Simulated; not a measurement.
# Mo5Ru: a trial structure relaxed, part 2 of 3

Aim: relax a trial structure of Mo5Ru and see where it ends.

DFT PBE, scalar-relativistic, plane waves, PAW. Earlier steps stand in the parts before.

## Step 4: Spin check on a coarse mesh

File input.yaml:

```yaml
crystal:
  lattice:
    - [2.7575804527, 0.0, 0.0]
    - [-1.3787902264, 2.388134725, 0.0]
    - [0.0, 0.0, 14.3045562634]
  atoms:
    - { symbol: Mo, position: [0.3333333333, 0.6666666667, 0.8434962994], spin: 1.0 }
    - { symbol: Mo, position: [0.6666666667, 0.3333333333, 0.6708905834], spin: 1.0 }
    - { symbol: Mo, position: [0.0, 0.0, 0.5], spin: 1.0 }
    - { symbol: Mo, position: [0.3333333333, 0.6666666667, 0.3291094166], spin: 1.0 }
    - { symbol: Mo, position: [0.6666666667, 0.3333333333, 0.1565037006], spin: 1.0 }
    - { symbol: Ru, position: [0.0, 0.0, 0.0], spin: 1.0 }
basis:
  ecutwfc: 420
kpoints:
  mp_grid: { grid: [6, 6, 2] }
hamiltonian:
  xc: pbe
scf:
  occupations: { method: gaussian, width: 0.1 }
  lower_state_search: "off"
output:
  forces: true
  stress: true
  eigenvalues: true
  populations: true
magnetization:
  spin_polarized: true
```

Launch:

```
dft run input.yaml --threads 1 --pin off --max-ram 2560MiB --backend cpu --events-out ev --progress --plain --runs-dir out
```

The program printed, cut to the lines that bear on the results:

```text
[...]
SCF converged after 20 iterations
Magnetization: 0.0000 μB (43.0000 up, 43.0000 down)
Absolute magnetization: 0.0000 μB (∫|ρ↑−ρ↓|, with the PAW one-centre terms)
Spin contamination: 0.0000 ħ² per cell (⟨S²⟩ above its minimum at these occupations)
[...]
        0.000000       0.321772       0.000000
        0.000000       0.000000      -0.120691
  P = ⅓ Tr σ = 0.1743 GPa (1.743 kbar)
--- Band table (eV; the first three rows and the last of 28) ---
[...]
--- Löwdin populations: 6 sites ---
  site symbol       q [e]    m [muB]
     0     Mo     13.9165    -0.0000
     1     Mo     13.9280     0.0000
     2     Mo     13.9226    -0.0000
     3     Mo     13.9280     0.0000
     4     Mo     13.9165    -0.0000
     5     Ru     15.9474     0.0000
  spilling = 0.005127 (of n_electrons = 86.000000)
```

Run time: 28 s. Hardware: 1 thread of AMD EPYC (Zen 3), shared host; peak memory 0.46 GiB.

Site by site:

| atom | Löwdin electrons |
| --- | --- |
| Mo1 | 13.92 |
| Mo2 | 13.93 |
| Mo3 | 13.92 |
| Mo4 | 13.93 |
| Mo5 | 13.92 |
| Ru6 | 15.95 |

The Löwdin counts miss 0.44 of the 86 electrons, which the atomic orbitals do not span, so they are no charges.

The same cell is solved with trial moments on Mo and Ru. The largest site moment that stays is 0.00 μB and the cell's total 0.00 μB. The workflow keeps spin only above 0.25 μB on a site, so the next run goes without spin.

(Part 2 of 3 ends here.)
